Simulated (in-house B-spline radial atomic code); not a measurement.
# Rf³¹⁺: symmetry-violating constants of one valence electron

Aim: for Rf³¹⁺, one electron outside the core [Xe] 4f14 5d3/2^4, the dipole amplitudes that the weak charge of the nucleus induces, the enhancement of an electron EDM and the field-shift constants, at three levels.

The numbers are computed with an in-house B-spline radial atomic code, version 1 (Dirac-Hartree-Fock, RPA and Brueckner orbitals, sums over states, B-spline basis), except any that are marked as measured or tabulated.

**1. The system**

| Quantity | Value |
| --- | --- |
| element | rutherfordium (Z = 104) |
| charge | +31 |
| closed core | [Xe] 4f14 5d3/2^4 |
| nucleus | mass number 267, rms radius 5.953 fm |
| note | closed in jj coupling only |

**2. The run**

Settings of the run, as the program recorded them:

```ini
basis_form = 2
Z = 104
core_configuration = [Xe] 4f14 5d-4
rms_radius = 5.953235317554127
mass_number = 267
speed_of_light = 137.035999084
box_radius = 2.188
lmax = 6
intervals = 55
virtual_cutoff = 21632.0
```

The run is started by

```sh
python run_mb.py task.json out
```

Results of the run (chosen fields of its result record, rounded):

```text
{
  "status": "converged",
  "levels_used [hartree]": {
    "6s1/2": [-28.28902, -28.37237],
    "7s1/2": [-18.16326, -18.1983],
    "8s1/2": [-10.12891, -10.1621],
    "6p1/2": [-26.71718, -26.79046],
    "7p1/2": [-17.24286, -17.27578],
    "8p1/2": [-9.241843, -9.274877],
    "6p3/2": [-24.45729, -24.51271],
    "7p3/2": [-15.82607, -15.85599],
    "8p3/2": [-7.464984, -7.497754],
    "6d3/2": [-22.03053, -22.0754],
    "7d3/2": [-14.21089, -14.23975],
    "8d3/2": [-5.81255, -5.84677],
    "5d5/2": [-35.69021, -35.78972],
    "6d5/2": [-21.5492, -21.60168],
    "7d5/2": [-13.85809, -13.89323]
  },
  "lowest_core_excitation [hartree]": 0.942411
}
```

Wall time 68 s (1 thread of Arm Neoverse N1, shared host); peak memory 0.25 GiB.

States that the finite box pushes up (7d3/2, 7d5/2, 8d3/2, 8p1/2, 8p3/2, 8s1/2) are left out of the tables; the next lower states can be squeezed a little too.

Valence levels (eV):

```csv
state,DHF,Brueckner,shift
6s1/2,-769.783,-772.051,-2.27
7s1/2,-494.248,-495.201,-0.953
6p1/2,-727.012,-729.006,-1.99
7p1/2,-469.202,-470.098,-0.896
6p3/2,-665.517,-667.025,-1.51
7p3/2,-430.649,-431.464,-0.814
6d3/2,-599.481,-600.702,-1.22
5d5/2,-971.180,-973.888,-2.71
6d5/2,-586.384,-587.812,-1.43
```

**3. Weak-charge mixing**

From the result record:

```text
{
  "pnc": [
    ["7s1/2", "6s1/2", 0.08277, 0.070888, 0.070688],
    ["6d3/2", "6s1/2", 0.74339, 0.66868, 0.66837],
    ["7p1/2", "6p1/2", 0.087496, 0.079847, 0.079963],
    ["6p3/2", "6p1/2", 0.88893, 0.79386, 0.79366],
    ["8s1/2", "6s1/2", 0.055809, 0.044937, 0.044899]
  ]
}
```

Size of E1 per unit weak charge (10⁻¹¹ e bohr):

```
pair of states      DHF      RPA  Brueckner + RPA
 7s1/2 – 6s1/2  0.08277  0.07089          0.07069
 6d3/2 – 6s1/2   0.7434   0.6687           0.6684
 7p1/2 – 6p1/2  0.08750  0.07985          0.07996
 6p3/2 – 6p1/2   0.8889   0.7939           0.7937
```

**4. T-violating constants**

In the record:

```text
{
  "edm": [
    ["6s1/2", 1327.4, 1172.0, 1172.3, -10.487, -9.2687, -9.271],
    ["7s1/2", 1945.1, 1890.5, 1892.1, -15.369, -14.946, -14.959],
    ["6p1/2", -1411.0, -1259.4, -1259.2, 11.147, 9.961, 9.9589],
    ["7p1/2", -1999.5, -1950.0, -1952.1, 15.8, 15.416, 15.433]
  ]
}
```

Enhancement factor of the electron EDM:

| state | DHF | RPA | Brueckner + RPA |
| --- | --- | --- | --- |
| 6s1/2 | 1327 | 1172 | 1172 |
| 7s1/2 | 1945 | 1890 | 1892 |
| 6p1/2 | -1411 | -1259 | -1259 |
| 7p1/2 | -2000 | -1950 | -1952 |

**5. Field shifts**

In the record:

```text
{
  "field_shift [state, GHz/fm^2 (three levels)]": [
    ["6s1/2", 4972.4, 4919.8, 4967.1],
    ["7s1/2", 2813.8, 2765.9, 2778.0],
    ["6p1/2", 895.04, 642.06, 647.71],
    ["7p1/2", 532.31, 376.54, 378.13],
    ["6p3/2", 0.01226, -196.35, -198.57],
    ["7p3/2", 0.008415, -131.53, -132.26],
    ["6d3/2", 0.00018994, -181.63, -183.72],
    ["7d3/2", 0.00014945, -136.51, -137.35],
    ["5d5/2", -2.1492e-07, -495.49, -498.59],
    ["6d5/2", -1.2828e-07, -174.59, -176.28]
  ]
}
```

Field-shift constants (GHz/fm²):

| state | DHF | RPA | Brueckner + RPA |
| --- | --- | --- | --- |
| 6s1/2 | 4972 | 4920 | 4967 |
| 7s1/2 | 2814 | 2766 | 2778 |
| 6p1/2 | 895.0 | 642.1 | 647.7 |
| 7p1/2 | 532.3 | 376.5 | 378.1 |
| 6p3/2 | 0.01226 | -196.3 | -198.6 |
| 7p3/2 | 0.008415 | -131.5 | -132.3 |
| 6d3/2 | 0.0001899 | -181.6 | -183.7 |
| 5d5/2 | -2.149e-07 | -495.5 | -498.6 |

**6. What came out**

| quantity | value |
| --- | --- |
| E1 (7s1/2 – 6s1/2) per unit weak charge | 0.07069 × 10⁻¹¹ e bohr |
| EDM enhancement, 6s1/2 | 1172 |
| atomic EDM per C_SP and nucleon, 6s1/2 | -9.271 × 10⁻²⁰ e cm |
| field shift, 6s1/2 | 4967 GHz/fm² |

In words: The 7s1/2 – 6s1/2 amplitude changes by -14 % from DHF to RPA and by -0.28 % more on Brueckner orbitals. The EDM enhancement of 6s1/2 is 1172, so in that state the EDM exceeds the electron's own. It is not the lowest valence state computed (5d5/2). These effects come from s and p1/2 electrons at the nucleus and grow steeply with Z. 6p3/2 has no density at the nucleus, so its DHF field shift is near zero; the RPA value, -196 GHz/fm², comes from the core's response and has the opposite sign to that of the s states. Breit, QED, the neutron skin and higher orders are left out.
